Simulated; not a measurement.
# A Ga vacancy in spinel MgGa2O4, 55 atoms, charge −3, part 2 of 2

PAW.

### Step 4. The band

Input file in.yaml:

```yaml
crystal:
  lattice:
    - [8.359967, 0.000000, 0.000000]
    - [0.000000, 8.359967, 0.000000]
    - [0.000000, 0.000000, 8.359967]
  atoms:
    - { symbol: Mg, position: [0.880586, 0.377129, 0.376988] }
    - { symbol: Mg, position: [0.376876, 0.880881, 0.377001] }
    - { symbol: Mg, position: [0.376869, 0.377151, 0.880758] }
    - { symbol: Mg, position: [0.124338, 0.124606, 0.124469] }
    - { symbol: Mg, position: [0.875005, 0.875280, 0.875141] }
    - { symbol: Mg, position: [0.622484, 0.622754, 0.118906] }
    - { symbol: Mg, position: [0.622481, 0.119037, 0.622628] }
    - { symbol: Mg, position: [0.118762, 0.622745, 0.622621] }
    - { symbol: Ga, position: [0.499665, 0.999934, 0.999804] }
    - { symbol: Ga, position: [0.748636, 0.250959, 0.999787] }
    - { symbol: Ga, position: [0.748633, 0.999946, 0.250854] }
    - { symbol: Ga, position: [0.999659, 0.499940, 0.999815] }
    - { symbol: Ga, position: [0.250709, 0.748888, 0.999799] }
    - { symbol: Ga, position: [0.999672, 0.999945, 0.499822] }
    - { symbol: Ga, position: [0.258217, 0.258454, 0.501790] }
    - { symbol: Ga, position: [0.258194, 0.501926, 0.258358] }
    - { symbol: Ga, position: [0.501674, 0.258491, 0.258335] }
    - { symbol: Ga, position: [0.741150, 0.741395, 0.497804] }
    - { symbol: Ga, position: [0.250711, 0.999938, 0.748767] }
    - { symbol: Ga, position: [0.741123, 0.497946, 0.741268] }
    - { symbol: Ga, position: [0.999690, 0.748922, 0.250845] }
    - { symbol: Ga, position: [0.999695, 0.251001, 0.748765] }
    - { symbol: Ga, position: [0.497687, 0.741403, 0.741253] }
    - { symbol: O, position: [0.513020, 0.009726, 0.233849] }
    - { symbol: O, position: [0.742577, 0.239241, 0.239099] }
    - { symbol: O, position: [0.513032, 0.233974, 0.009570] }
    - { symbol: O, position: [0.741502, 0.011299, 0.011175] }
    - { symbol: O, position: [0.009421, 0.513313, 0.233848] }
    - { symbol: O, position: [0.238968, 0.742875, 0.239101] }
    - { symbol: O, position: [0.011038, 0.741804, 0.011189] }
    - { symbol: O, position: [0.233695, 0.513288, 0.009593] }
    - { symbol: O, position: [0.011049, 0.011325, 0.741671] }
    - { symbol: O, position: [0.238980, 0.239243, 0.742731] }
    - { symbol: O, position: [0.009434, 0.233981, 0.513159] }
    - { symbol: O, position: [0.233697, 0.009713, 0.513162] }
    - { symbol: O, position: [0.258006, 0.258268, 0.258137] }
    - { symbol: O, position: [0.482495, 0.482783, 0.231848] }
    - { symbol: O, position: [0.482516, 0.231978, 0.482634] }
    - { symbol: O, position: [0.231688, 0.482757, 0.482642] }
    - { symbol: O, position: [0.516826, 0.517112, 0.767763] }
    - { symbol: O, position: [0.741337, 0.741602, 0.741482] }
    - { symbol: O, position: [0.516839, 0.767906, 0.516968] }
    - { symbol: O, position: [0.767643, 0.517100, 0.516974] }
    - { symbol: O, position: [0.760373, 0.760660, 0.256892] }
    - { symbol: O, position: [0.988290, 0.988589, 0.257966] }
    - { symbol: O, position: [0.989909, 0.765912, 0.486460] }
    - { symbol: O, position: [0.765637, 0.990175, 0.486471] }
    - { symbol: O, position: [0.760391, 0.257020, 0.760513] }
    - { symbol: O, position: [0.989905, 0.486604, 0.765787] }
    - { symbol: O, position: [0.988291, 0.258095, 0.988447] }
    - { symbol: O, position: [0.765625, 0.486581, 0.990052] }
    - { symbol: O, position: [0.256766, 0.760642, 0.760507] }
    - { symbol: O, position: [0.486316, 0.990173, 0.765765] }
    - { symbol: O, position: [0.486315, 0.765904, 0.990050] }
    - { symbol: O, position: [0.257816, 0.988571, 0.988425] }
  symmetry: { detect: false }
kpoints:
  mp_grid: { grid: [1, 1, 1], shift: [0.25, 0.25, 0.25] }
hamiltonian:
  xc: pbesol
total_charge: -3
scf:
  occupations: { method: fermi_dirac, width: 0.01 }
neb:
  images: 5
  f_tol: 0.06
  max_iterations: 90
  relax_end_points: true
  final_atoms:
    - { symbol: Mg, position: [0.880586, 0.377129, 0.376988] }
    - { symbol: Mg, position: [0.376876, 0.880881, 0.377001] }
    - { symbol: Mg, position: [0.376869, 0.377151, 0.880758] }
    - { symbol: Mg, position: [0.124338, 0.124606, 0.124469] }
    - { symbol: Mg, position: [0.875005, 0.875280, 0.875141] }
    - { symbol: Mg, position: [0.622484, 0.622754, 0.118906] }
    - { symbol: Mg, position: [0.622481, 0.119037, 0.622628] }
    - { symbol: Mg, position: [0.118762, 0.622745, 0.622621] }
    - { symbol: Ga, position: [0.499665, 0.999934, 0.999804] }
    - { symbol: Ga, position: [0.748636, 0.250959, 0.999787] }
    - { symbol: Ga, position: [0.748633, 0.999946, 0.250854] }
    - { symbol: Ga, position: [0.999659, 0.499940, 0.999815] }
    - { symbol: Ga, position: [0.250709, 0.748888, 0.999799] }
    - { symbol: Ga, position: [0.999672, 0.999945, 0.499822] }
    - { symbol: Ga, position: [0.258217, 0.258454, 0.501790] }
    - { symbol: Ga, position: [0.258194, 0.501926, 0.258358] }
    - { symbol: Ga, position: [0.501674, 0.258491, 0.258335] }
    - { symbol: Ga, position: [0.741150, 0.741395, 0.497804] }
    - { symbol: Ga, position: [0.250711, 0.999938, 0.748767] }
    - { symbol: Ga, position: [0.500000, 0.500000, 0.500000] }
    - { symbol: Ga, position: [0.999690, 0.748922, 0.250845] }
    - { symbol: Ga, position: [0.999695, 0.251001, 0.748765] }
    - { symbol: Ga, position: [0.497687, 0.741403, 0.741253] }
    - { symbol: O, position: [0.513020, 0.009726, 0.233849] }
    - { symbol: O, position: [0.742577, 0.239241, 0.239099] }
    - { symbol: O, position: [0.513032, 0.233974, 0.009570] }
    - { symbol: O, position: [0.741502, 0.011299, 0.011175] }
    - { symbol: O, position: [0.009421, 0.513313, 0.233848] }
    - { symbol: O, position: [0.238968, 0.742875, 0.239101] }
    - { symbol: O, position: [0.011038, 0.741804, 0.011189] }
    - { symbol: O, position: [0.233695, 0.513288, 0.009593] }
    - { symbol: O, position: [0.011049, 0.011325, 0.741671] }
    - { symbol: O, position: [0.238980, 0.239243, 0.742731] }
    - { symbol: O, position: [0.009434, 0.233981, 0.513159] }
    - { symbol: O, position: [0.233697, 0.009713, 0.513162] }
    - { symbol: O, position: [0.258006, 0.258268, 0.258137] }
    - { symbol: O, position: [0.482495, 0.482783, 0.231848] }
    - { symbol: O, position: [0.482516, 0.231978, 0.482634] }
    - { symbol: O, position: [0.231688, 0.482757, 0.482642] }
    - { symbol: O, position: [0.516826, 0.517112, 0.767763] }
    - { symbol: O, position: [0.741337, 0.741602, 0.741482] }
    - { symbol: O, position: [0.516839, 0.767906, 0.516968] }
    - { symbol: O, position: [0.767643, 0.517100, 0.516974] }
    - { symbol: O, position: [0.760373, 0.760660, 0.256892] }
    - { symbol: O, position: [0.988290, 0.988589, 0.257966] }
    - { symbol: O, position: [0.989909, 0.765912, 0.486460] }
    - { symbol: O, position: [0.765637, 0.990175, 0.486471] }
    - { symbol: O, position: [0.760391, 0.257020, 0.760513] }
    - { symbol: O, position: [0.989905, 0.486604, 0.765787] }
    - { symbol: O, position: [0.988291, 0.258095, 0.988447] }
    - { symbol: O, position: [0.765625, 0.486581, 0.990052] }
    - { symbol: O, position: [0.256766, 0.760642, 0.760507] }
    - { symbol: O, position: [0.486316, 0.990173, 0.765765] }
    - { symbol: O, position: [0.486315, 0.765904, 0.990050] }
    - { symbol: O, position: [0.257816, 0.988571, 0.988425] }
```

Launch:

```sh
> dft run in.yaml --threads 8 --pin off --max-ram 118750MiB --runs-dir r --events-out ev --progress --plain --backend cuda --devices 0, --max-vram 170GiB
```

From the report of the run (the log itself wasn't saved):

| item | value |
| --- | --- |
| plane waves | 11459 |
| k points | 1 |
| bands | 290 |
| electrons | 470 |
| SCF iterations of the last step | 6 |
| free energy (eV) | -89400.2647 |
| E at zero smearing (eV) | -89400.2647 |
| Fermi energy (eV) | 9.466 |
| largest force (eV/Å) | 0.005 on atom 12 |

It took 24 s on 1 × NVIDIA GB200 with 8 threads of Arm Neoverse-V2, shared host; peak host memory 2.2 GiB.

The converged band, image by image:

| image | path (Å) | energy (eV) | Ga20: x | y | z (Å) |
| --- | --- | --- | --- | --- | --- |
| 0 | 0.00 | 0.000 | 6.196 | 4.163 | 6.197 |
| 1 | 0.60 | 0.497 | 5.912 | 3.938 | 5.914 |
| 2 | 1.20 | 1.022 | 5.581 | 3.665 | 5.582 |
| 3 | 1.84 | 0.735 | 5.239 | 3.422 | 5.240 |
| 4 | 2.47 | 1.009 | 4.906 | 3.633 | 4.907 |
| 5 | 3.11 | 0.524 | 4.553 | 3.924 | 4.554 |
| 6 | 3.75 | -0.029 | 4.250 | 4.163 | 4.251 |

At the highest image the nearest atoms to Ga20 are O43 at 1.78 Å, O40 at 1.78 Å, O48 at 1.86 Å, O38 at 2.53 Å, O41 at 2.76 Å.

The barrier read from these images is 1.02 eV, at the single k point (¼, ¼, ¼) in a cell of 55 atoms.

### Step 5. Single point with HSE06

Input file in.yaml:

```yaml
crystal:
  lattice:
    - [8.359967, 0.000000, 0.000000]
    - [0.000000, 8.359967, 0.000000]
    - [0.000000, 0.000000, 8.359967]
  atoms:
    - { symbol: Mg, position: [0.888739, 0.374314, 0.367148] }
    - { symbol: Mg, position: [0.374584, 0.878294, 0.374721] }
    - { symbol: Mg, position: [0.367011, 0.374314, 0.888876] }
    - { symbol: Mg, position: [0.125209, 0.127649, 0.125346] }
    - { symbol: Mg, position: [0.872063, 0.875966, 0.872200] }
    - { symbol: Mg, position: [0.624569, 0.622530, 0.121793] }
    - { symbol: Mg, position: [0.618278, 0.093605, 0.618415] }
    - { symbol: Mg, position: [0.121656, 0.622530, 0.624706] }
    - { symbol: Ga, position: [0.497846, 0.001898, 0.004289] }
    - { symbol: Ga, position: [0.746577, 0.256451, 0.000241] }
    - { symbol: Ga, position: [0.751369, 0.000311, 0.247690] }
    - { symbol: Ga, position: [0.990569, 0.504352, 0.990706] }
    - { symbol: Ga, position: [0.249295, 0.748825, 0.999537] }
    - { symbol: Ga, position: [0.004152, 0.001898, 0.497983] }
    - { symbol: Ga, position: [0.263011, 0.262021, 0.506309] }
    - { symbol: Ga, position: [0.256441, 0.502783, 0.256578] }
    - { symbol: Ga, position: [0.506171, 0.262021, 0.263149] }
    - { symbol: Ga, position: [0.744743, 0.748479, 0.502133] }
    - { symbol: Ga, position: [0.247553, 0.000311, 0.751507] }
    - { symbol: Ga, position: [0.667549, 0.438348, 0.667686] }
    - { symbol: Ga, position: [0.999400, 0.748825, 0.249432] }
    - { symbol: Ga, position: [0.000104, 0.256451, 0.746714] }
    - { symbol: Ga, position: [0.501996, 0.748479, 0.744880] }
    - { symbol: O, position: [0.513167, 0.014683, 0.240364] }
    - { symbol: O, position: [0.743044, 0.237232, 0.241012] }
    - { symbol: O, position: [0.511459, 0.235588, 0.011315] }
    - { symbol: O, position: [0.738836, 0.013821, 0.010100] }
    - { symbol: O, position: [0.012712, 0.514458, 0.230973] }
    - { symbol: O, position: [0.237952, 0.744049, 0.238089] }
    - { symbol: O, position: [0.009060, 0.744161, 0.009198] }
    - { symbol: O, position: [0.230836, 0.514459, 0.012850] }
    - { symbol: O, position: [0.009962, 0.013821, 0.738974] }
    - { symbol: O, position: [0.240875, 0.237232, 0.743181] }
    - { symbol: O, position: [0.011178, 0.235588, 0.511597] }
    - { symbol: O, position: [0.240227, 0.014683, 0.513304] }
    - { symbol: O, position: [0.264222, 0.255420, 0.264359] }
    - { symbol: O, position: [0.481330, 0.484364, 0.233948] }
    - { symbol: O, position: [0.498573, 0.253302, 0.498710] }
    - { symbol: O, position: [0.233811, 0.484364, 0.481467] }
    - { symbol: O, position: [0.494046, 0.517887, 0.762058] }
    - { symbol: O, position: [0.734180, 0.754651, 0.734317] }
    - { symbol: O, position: [0.516850, 0.772242, 0.516987] }
    - { symbol: O, position: [0.761920, 0.517887, 0.494183] }
    - { symbol: O, position: [0.761779, 0.763417, 0.257019] }
    - { symbol: O, position: [0.991516, 0.989643, 0.257572] }
    - { symbol: O, position: [0.992180, 0.765807, 0.486758] }
    - { symbol: O, position: [0.770565, 0.990658, 0.481326] }
    - { symbol: O, position: [0.750282, 0.248911, 0.750420] }
    - { symbol: O, position: [0.001617, 0.482275, 0.763581] }
    - { symbol: O, position: [0.984903, 0.254514, 0.985041] }
    - { symbol: O, position: [0.763444, 0.482275, 0.001754] }
    - { symbol: O, position: [0.256882, 0.763417, 0.761916] }
    - { symbol: O, position: [0.481189, 0.990658, 0.770702] }
    - { symbol: O, position: [0.486621, 0.765807, 0.992317] }
    - { symbol: O, position: [0.257435, 0.989643, 0.991653] }
  symmetry: { detect: false }
kpoints:
  mp_grid: { grid: [1, 1, 1], shift: [0.25, 0.25, 0.25] }
hamiltonian:
  xc: hse06
total_charge: -3
scf:
  occupations: { method: fermi_dirac, width: 0.01 }
output:
  forces: true
  eigenvalues: true
  populations: true
  charged_corrections: { epsilon: 9.5 }
  eigenstates: { kpoints: [[0.25, 0.25, 0.25]], e_range: [-6.0, 6.0], localisation: true }
```

Launch:

```sh
> dft run in.yaml --threads 8 --pin off --max-ram 118750MiB --runs-dir r --events-out ev --progress --plain --backend cuda --devices 0, --max-vram 170GiB
```

The log of this run was not kept. Its report gave:

| item | value |
| --- | --- |
| plane waves | 11459 |
| k points | 1 |
| bands | 290 |
| electrons | 470 |
| SCF iterations | 18 |
| outer exchange loops | 2 |
| free energy (eV) | -90306.1142 |
| E at zero smearing (eV) | -90306.1142 |
| Fermi energy (eV) | 9.246 |
| largest force (eV/Å) | 0.202 on atom 48 |
| monopole term (eV) | 2.315 |

Wall time 9.7 s (1 × NVIDIA GB200 with 8 threads of Arm Neoverse-V2, shared host); peak host memory 2.6 GiB.

Top filled level 6.426 eV, lowest empty level 12.067 eV: 5.64 eV apart at the single k point (¼, ¼, ¼).

The states next to the gap (eigenstates.tsv), from the top filled level:

| level (eV) | spin | filling | atoms sharing it | main element | its share | largest atom |
| --- | --- | --- | --- | --- | --- | --- |
| -0.47 | both | 2.00 | 24.4 | O | 0.92 | – |
| -0.42 | both | 2.00 | 15.9 | O | 0.92 | O42 (0.13) |
| -0.35 | both | 2.00 | 10.2 | O | 0.94 | O42 (0.19) |
| -0.21 | both | 2.00 | 11.3 | O | 0.95 | O42 (0.19) |
| -0.19 | both | 2.00 | 7.0 | O | 0.94 | O49 (0.25) |
| -0.15 | both | 2.00 | 4.7 | O | 0.94 | O41 (0.34) |
| 0.00 | both | 2.00 | 4.7 | O | 0.95 | O37 (0.32) |
| 5.64 | both | 0.00 | 47.1 | O | 0.60 | – |

### Step 6. Outcome

The summary covers parts 1 to 2.

| level | time | top filled to lowest empty (eV) |
| --- | --- | --- |
| PBEsol, relaxation | 3.2 s (GPU) | 3.95 |
| HSE06 | 9.4 s (GPU) | 5.81 |
| HSE06, at the band's top | 9.7 s (GPU) | 5.64 |

| quantity | value |
| --- | --- |
| relaxation | 5 recorded steps, 3.32 eV gained |
| largest shift | 0.26 Å (O43) |
| barrier forwards, backwards | 1.02, 1.05 eV |
| jump | Ga by 2.75 Å |
| band iterations | 12 |
| top less start by HSE06 | 1.03 eV |

**In words.** Relaxation gains 3.32 eV, with shifts up to 0.26 Å (O43). The PBEsol barrier is 1.02 eV forwards and 1.05 eV back, about 40 times kT at 300 K, without charge corrections. The cell's size and k points aren't converged for it. The top is a first-order saddle. On the same two geometries HSE06 gives 1.03 eV. At the same k points, PBEsol gives a spacing 1.86 eV smaller than the 5.81 eV of HSE06. In a defect cell this spacing can involve defect levels, so it need not be the gap.
